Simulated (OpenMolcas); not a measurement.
# A workflow on [C2CoO6]2− ([Co(CO3)2]2-)

Aim: a series of 10 runs (ROHF/ANO-RCC-MB, CASSCF(7,5)/ANO-RCC-VDZ, CASPT2[IPEA 0](7,5)/ANO-RCC-VDZ, SC-NEVPT2(7,5)/ANO-RCC-VDZ, MC-PDFT[ftPBE](7,5)/ANO-RCC-VDZ) of C2CoO6. 

Program for the calculation: OpenMolcas 26.06.

1 further run of the same task is left out (it didn't finish).

## (1) The system as given

[C2CoO6]2− has 9 atoms, charge -2, and is taken as a quartet. As SMILES, `O=C1[O][Co-2]2([O]1)[O]C(=O)[O]2`. Geometry: a GFN2-xTB relaxation, a rough one for these elements and not checked as a minimum.

Bond lengths: Co1–O2 2.011 Å, O2–C3 1.301 Å, C3–O4 1.230 Å, Co1–O5 1.999 Å, C3–O5 1.303 Å, Co1–O6 2.006 Å, O6–C7 1.302 Å, C7–O8 1.229 Å, Co1–O9 2.001 Å, C7–O9 1.302 Å. Some angles: Co1–O2–C3 90.3°, O2–Co1–O5 65.7°, O2–Co1–O6 133.6°, O2–Co1–O9 134.3°, O5–Co1–O6 135.5°, O5–Co1–O9 136.1°, O6–Co1–O9 65.7°, O2–C3–O4 123.4°, O2–C3–O5 113.2°, O4–C3–O5 123.4°.

## (2) The energy at ROHF/ANO-RCC-MB (DKH2) (run 1)

The input, step1.inp:

```
* C2CoO6 Hartree-Fock
>>> EXPORT MOLCAS_PRINT=2
&gateway
coord
9
angstrom
Co       0.015620      -0.010130      -0.023170
O        0.739300      -0.015800       1.852730
C        1.956140       0.002360       1.391630
O        2.953390       0.012300       2.110880
O        2.011630       0.008230       0.090150
O       -1.374030       1.085840      -0.967990
C       -1.961540       0.000670      -1.384380
O       -2.977360       0.004310      -2.076610
O       -1.363150      -1.087790      -0.993240
basis=ANO-RCC-MB
group=NoSym
&seward
&scf
uhf
charge=-2
spin=4
prorbitals=1 2
&rasscf
fileorb=$Project.UnaOrb
spin=4
nactel=3 0 0
inactive=43
ras2=3
outorbitals=Canonical
orblisting=NoCore
```

The run is started by

```bash
$ export MOLCAS_MEM=1860
$ pymolcas step1.inp > step1.log
```

Standard output:

```text
--- Start Module: gateway ---
[...]
--- Stop Module: gateway /rc=_RC_ALL_IS_WELL_ ---
[...]
      Basis functions           58
[...]
--- Start Module: scf ---
[...]
       Convergence after  23 Iterations
[...]
::    Total SCF energy                              -1916.6648863768
[...]
      Total spin, S                                     1.5003719689
[...]
--- Stop Module: scf /rc=_RC_ALL_IS_WELL_ ---
[...]
--- Start Module: rasscf ---
[...]
      Number of active orbitals                  3
[...]
      Spin quantum number                      1.5
[...]
      Active orbitals                            3
[...]
      Number of CSFs                             1
[...]
      Number of root(s) required                 1
[...]
      Convergence after  6 iterations
[...]
      printout of CI-coefficients larger than  0.05 for root  1
      energy=   -1916.664531
      conf/sym  111     Coeff  Weight
             1  uuu   1.00000 1.00000
      Natural orbitals and occupation numbers for root  1
      sym 1:   1.000000   1.000000   1.000000
      ************************************************************************************************************************
      *                                                    Final results                                                     *
[...]
::    RASSCF root number  1 Total energy:  -1916.66453112
[...]
      Total electronic charge=   89.000000
      Total            charge=   -2.000000
[...]
      Dipole Moment (debye):
      Origin of the operator (angstrom)=    0.0039   -0.0025   -0.0057
                   X=  1.0902E-01               Y= -7.9449E-02               Z= -1.8110E-01           Total=  2.2582E-01
      Center of Charge (angstrom)
[...]
--- Stop Module: rasscf /rc=_RC_ALL_IS_WELL_ ---
[...]
```

Wall time 17 s (1 thread of Arm Neoverse V1, shared host); peak memory 0.41 GiB.

## (3) The excited states at CASSCF(7,5)/ANO-RCC-VDZ (DKH2, RICD fitting, 10 states averaged) (run 2)

The input, step2.inp:

```
>>> EXPORT MOLCAS_PRINT=2

&GATEWAY
  Coord
  9
  angstrom
  Co       0.015620      -0.010130      -0.023170
  O        0.739300      -0.015800       1.852730
  C        1.956140       0.002360       1.391630
  O        2.953390       0.012300       2.110880
  O        2.011630       0.008230       0.090150
  O       -1.374030       1.085840      -0.967990
  C       -1.961540       0.000670      -1.384380
  O       -2.977360       0.004310      -2.076610
  O       -1.363150      -1.087790      -0.993240
  Basis
  ANO-RCC-MB
  Group
  NoSym

&SEWARD

&RASSCF
  FileOrb
  $CurrDir/step1.RasOrb
  Alter
  2
  1 26 42
  1 27 43
  Spin
  4
  Nactel
  7 0 0
  Inactive
  41
  Ras2
  5
  CIRoot
  10 10 1
  OrbListing
  Nothing
>>> COPY $Project.RunFile RUNFIL1
>>> COPY $Project.RasOrb INPORB

&GATEWAY
  Coord
  9
  angstrom
  Co       0.015620      -0.010130      -0.023170
  O        0.739300      -0.015800       1.852730
  C        1.956140       0.002360       1.391630
  O        2.953390       0.012300       2.110880
  O        2.011630       0.008230       0.090150
  O       -1.374030       1.085840      -0.967990
  C       -1.961540       0.000670      -1.384380
  O       -2.977360       0.004310      -2.076610
  O       -1.363150      -1.087790      -0.993240
  Basis
  ANO-RCC-VDZ
  Group
  NoSym
  RICD

&SEWARD
>>> COPY $Project.RunFile RUNFIL2

&EXPBAS

&RASSCF
  FileOrb
  $Project.ExpOrb
  Spin
  4
  Nactel
  7 0 0
  Inactive
  41
  Ras2
  5
  CIRoot
  10 10 1
  OrbListing
  NoCore
```

The run is started by

```bash
$ export MOLCAS_MEM=1860
$ pymolcas step2.inp > step2.log
```

Standard output, shortened:

```text
--- Start Module: gateway ---
[...]
      Basis functions           58
[...]
      Number of active orbitals                  5
[...]
      Spin quantum number                      1.5
[...]
      Active orbitals                            5
[...]
      Number of CSFs                            10
[...]
      Number of root(s) required                10
[...]
      Convergence after 14 iterations
[...]
      printout of CI-coefficients larger than  0.05 for root  1
      energy=   -1916.664533
      conf/sym  11111     Coeff  Weight
             1  22uuu   0.17958 0.03225
             2  2u2uu   0.34642 0.12001
             3  2uu2u   0.18361 0.03371
             4  2uuu2   0.32038 0.10264
             5  u22uu   0.44656 0.19942
             7  u2uu2   0.40768 0.16620
[...]
      Natural orbitals and occupation numbers for root  1
      sym 1:   1.000095   1.999905   1.999905   1.000000   1.000095
      Natural orbitals and occupation numbers for root  2
      sym 1:   1.999988   1.999988   1.000000   1.000012   1.000012
      Natural orbitals and occupation numbers for root  3
      sym 1:   1.000000   1.586144   1.413856   1.413856   1.586144
[...]
::    RASSCF root number  1 Total energy:  -1916.66453346
::    RASSCF root number  2 Total energy:  -1916.66423088
[...]
      Basis functions           99
[...]
      Convergence after 17 iterations
[...]
      Natural orbitals and occupation numbers for root  7
      sym 1:   1.000000   1.580324   1.419676   1.419676   1.580324
      Natural orbitals and occupation numbers for root  8
      sym 1:   1.000000   1.449716   1.550284   1.550284   1.449716
      Natural orbitals and occupation numbers for root  9
      sym 1:   1.814302   1.000000   1.185698   1.814302   1.185698
      Natural orbitals and occupation numbers for root 10
      sym 1:   1.816566   1.000000   1.816566   1.183434   1.183434
      ************************************************************************************************************************
      *                                                    Final results                                                     *
[...]
::    RASSCF root number  7 Total energy:  -1917.15787792
::    RASSCF root number  8 Total energy:  -1917.09291812
::    RASSCF root number  9 Total energy:  -1917.08219409
::    RASSCF root number 10 Total energy:  -1917.08206414
[...]
      Total electronic charge=   89.000000
      Total            charge=   -2.000000
[...]
```

It took 36 s on 1 thread of Arm Neoverse V1, shared host; peak memory 0.41 GiB.

The roots found:

```
excited state  energy (eV)
            1        0.007
            2        0.586
            3        0.587
            4        0.645
            5        0.646
            6        0.815
            7        2.583
            8        2.874
            9        2.878
```

## (4) A calculation of the kind “magnetism” at CASSCF(7,5)/ANO-RCC-VDZ (DKH2, RICD fitting, multiplet size 4, 10 states averaged) (run 3)

The input, step3.input:

```
* C2CoO6 CASSCF

&GATEWAY
 COORD
 9
 angstrom
 Co       0.015620      -0.010130      -0.023170
 O        0.739300      -0.015800       1.852730
 C        1.956140       0.002360       1.391630
 O        2.953390       0.012300       2.110880
 O        2.011630       0.008230       0.090150
 O       -1.374030       1.085840      -0.967990
 C       -1.961540       0.000670      -1.384380
 O       -2.977360       0.004310      -2.076610
 O       -1.363150      -1.087790      -0.993240
 BASIS=ANO-RCC-VDZ
 GROUP=NoSym
 RICD
 AMFI
 ANGMOM=0.0 0.0 0.0

&SEWARD

&RASSCF
 FILEORB=$CurrDir/step2.RasOrb
 SPIN=4
 NACTEL=7 0 0
 INACTIVE=41
 RAS2=5
 CIROOT=10 10 1
 ORBLISTING=NoCore
>>> COPY $Project.JobIph JOB001

&RASSI
 NROFJOBIPHS=1 all
 SPINORBIT
 MEES
 EPRG=1.0
 PROPERTIES=3
 'ANGMOM' 1
 'ANGMOM' 2
 'ANGMOM' 3

&SINGLE_ANISO
 MLTP=1
 4
 TINT=0 300 7
```

The run is started by

```bash
$ export MOLCAS_MEM=1860
$ pymolcas step3.input > step3.log
```

Standard output, shortened:

```text
--- Start Module: gateway ---
[...]
      Basis functions           99
[...]
      Number of active orbitals                  5
[...]
      Spin quantum number                      1.5
[...]
      Active orbitals                            5
[...]
      Number of CSFs                            10
[...]
      Number of root(s) required                10
[...]
      Convergence after  4 iterations
[...]
      printout of CI-coefficients larger than  0.05 for root  1
      energy=   -1917.187828
      conf/sym  11111     Coeff  Weight
             1  22uuu   0.68753 0.47269
             2  2u2uu   0.20171 0.04069
             3  2uu2u   0.17334 0.03005
             4  2uuu2  -0.19911 0.03965
             6  u2u2u  -0.14875 0.02213
             7  u2uu2   0.59364 0.35240
[...]
      Natural orbitals and occupation numbers for root  1
      sym 1:   1.999986   1.999986   1.000014   1.000000   1.000014
      Natural orbitals and occupation numbers for root  2
      sym 1:   1.999887   1.000113   1.000113   1.000000   1.999887
      Natural orbitals and occupation numbers for root  3
      sym 1:   1.393916   1.606084   1.606084   1.393916   1.000000
[...]
      Natural orbitals and occupation numbers for root  7
      sym 1:   1.000000   1.580323   1.419677   1.419677   1.580323
      Natural orbitals and occupation numbers for root  8
      sym 1:   1.000000   1.449717   1.550283   1.550283   1.449717
      Natural orbitals and occupation numbers for root  9
      sym 1:   1.185698   1.000000   1.185698   1.814302   1.814302
      Natural orbitals and occupation numbers for root 10
      sym 1:   1.816566   1.183434   1.816566   1.183434   1.000000
      ************************************************************************************************************************
      *                                                    Final results                                                     *
[...]
::    RASSCF root number  1 Total energy:  -1917.18782795
::    RASSCF root number  2 Total energy:  -1917.18756292
[...]
      Total electronic charge=   89.000000
      Total            charge=   -2.000000
[...]
::    SO-RASSI State   37     Total energy:   -1917.08162623013482
::    SO-RASSI State   38     Total energy:   -1917.08162623013482
::    SO-RASSI State   39     Total energy:   -1917.08083757722625
::    SO-RASSI State   40     Total energy:   -1917.08083757722625
[...]
```

It took 14 s on 1 thread of Arm Neoverse V1, shared host; peak memory 0.16 GiB.

The roots found:

```
excited state  energy (eV)  strength    label
            1        0.007    0.0000  quartet
            2        0.586    0.0000  quartet
            3        0.587    0.0000  quartet
            4        0.645    0.0000  quartet
            5        0.646    0.0000  quartet
            6        0.815    0.0000  quartet
            7        2.583    0.0000  quartet
            8        2.874    0.0000  quartet
            9        2.878    0.0000  quartet
```

Runs 4 to 9 aren't shown in full; the table further down has their settings and results.

## (5) A single-point energy at SC-NEVPT2(7,5)/ANO-RCC-VDZ (DKH2, RICD fitting, pt2 variant SC-NEVPT2) (run 10)

The input, step10.inp:

```
>>> EXPORT MOLCAS_PRINT=2

&GATEWAY
 Coord
 9
 angstrom
 Co       0.015620      -0.010130      -0.023170
 O        0.739300      -0.015800       1.852730
 C        1.956140       0.002360       1.391630
 O        2.953390       0.012300       2.110880
 O        2.011630       0.008230       0.090150
 O       -1.374030       1.085840      -0.967990
 C       -1.961540       0.000670      -1.384380
 O       -2.977360       0.004310      -2.076610
 O       -1.363150      -1.087790      -0.993240
 Basis
 ANO-RCC-VDZ
 Group
 NoSym
 RICD

&SEWARD

&RASSCF
 FileOrb
 $CurrDir/step2.RasOrb
 Spin
 4
 Nactel
 7 0 0
 Inactive
 41
 Ras2
 5
 OrbListing
 NoCore

&CASPT2
 SC-NEVPT2
```

The run is started by

```bash
$ export MOLCAS_MEM=1860
$ pymolcas step10.inp > step10.log
```

Standard output:

```text
--- Start Module: gateway ---
[...]
--- Stop Module: gateway /rc=_RC_ALL_IS_WELL_ ---
[...]
      Basis functions           99
[...]
--- Start Module: rasscf ---
[...]
      Number of active orbitals                  5
[...]
      Spin quantum number                      1.5
[...]
      Active orbitals                            5
[...]
      Number of CSFs                            10
[...]
      Number of root(s) required                 1
[...]
      Convergence after 12 iterations
[...]
      printout of CI-coefficients larger than  0.05 for root  1
      energy=   -1917.189419
      conf/sym  11111     Coeff  Weight
             1  22uuu   0.99999 0.99999
      Natural orbitals and occupation numbers for root  1
      sym 1:   1.999986   1.999986   1.000000   1.000014   1.000014
      ************************************************************************************************************************
      *                                                    Final results                                                     *
[...]
::    RASSCF root number  1 Total energy:  -1917.18941861
[...]
      Total electronic charge=   89.000000
      Total            charge=   -2.000000
[...]
      Dipole Moment (debye):
      Origin of the operator (angstrom)=    0.0039   -0.0025   -0.0057
                   X=  1.2502E-01               Y= -9.2525E-02               Z= -2.0835E-01           Total=  2.6000E-01
      Center of Charge (angstrom)
[...]
--- Stop Module: rasscf /rc=_RC_ALL_IS_WELL_ ---
[...]
--- Start Module: caspt2 ---
[...]
      E2 (Variational):          -1.1529292648
[...]
      E2 (Variational):          -1.1529111150
      Total energy:           -1918.3423297013
[...]
      Reference weight:           0.72409
[...]
::    SC-NEVPT2 Root  1     Total energy:  -1918.34232970
[...]
--- Stop Module: caspt2 /rc=_RC_ALL_IS_WELL_ ---
[...]
```

It took 12 s on 1 thread of Arm Neoverse V1, shared host; peak memory 0.16 GiB.

## (6) Overview of the runs

```
run                                                                                                                         level  integral approximation       task     partner   energy (Eh)  wall time
  1                                                                                                        ROHF/ANO-RCC-MB (DKH2)                    none     energy        base  -1916.664531       17 s
  2                                                              CASSCF(7,5)/ANO-RCC-VDZ (DKH2, RICD fitting, 10 states averaged)                    RICD    excited        base  -1917.187828       36 s
  3                                            CASSCF(7,5)/ANO-RCC-VDZ (DKH2, RICD fitting, multiplet size 4, 10 states averaged)                    RICD  magnetism        base  -1917.187828       14 s
  4  CASPT2[IPEA 0](7,5)/ANO-RCC-VDZ (DKH2, RICD fitting, ipea shift 0 Eh, multiplet size 4, pt2 variant XMS, 10 states averaged)                    RICD  magnetism        base  -1918.392314       43 s
  5                                 SC-NEVPT2(7,5)/ANO-RCC-VDZ (DKH2, RICD fitting, pt2 variant QD-SC-NEVPT2, 10 states averaged)                    RICD    excited        base  -1918.343636       27 s
  6                                                      MC-PDFT[ftPBE](7,5)/ANO-RCC-VDZ (DKH2, RICD fitting, 10 states averaged)                    RICD    excited        base  -1920.853072       31 s
  7                                         CASPT2[IPEA 0](7,5)/ANO-RCC-VDZ (DKH2, RICD fitting, ipea shift 0 Eh, pt2 variant SS)                    RICD     energy  other spin  -1918.310247       33 s
  8                                                        SC-NEVPT2(7,5)/ANO-RCC-VDZ (DKH2, RICD fitting, pt2 variant SC-NEVPT2)                    RICD     energy  other spin  -1918.273323       31 s
  9                                         CASPT2[IPEA 0](7,5)/ANO-RCC-VDZ (DKH2, RICD fitting, ipea shift 0 Eh, pt2 variant SS)                    RICD     energy        base  -1918.380059       14 s
 10                                                        SC-NEVPT2(7,5)/ANO-RCC-VDZ (DKH2, RICD fitting, pt2 variant SC-NEVPT2)                    RICD     energy        base  -1918.342330       12 s
```

## (7) What came out

| quantity | value |
| --- | --- |
| run 10, SC-NEVPT2(7,5)/ANO-RCC-VDZ: total energy | -1918.34233 Eh |

What this shows: In run 1 the basis is minimal, so the values are rough. All runs together took 4.3 min, the longest 43 s.

A small anion of this charge may not be bound in the gas phase; the finite basis can hold electrons that would leave.
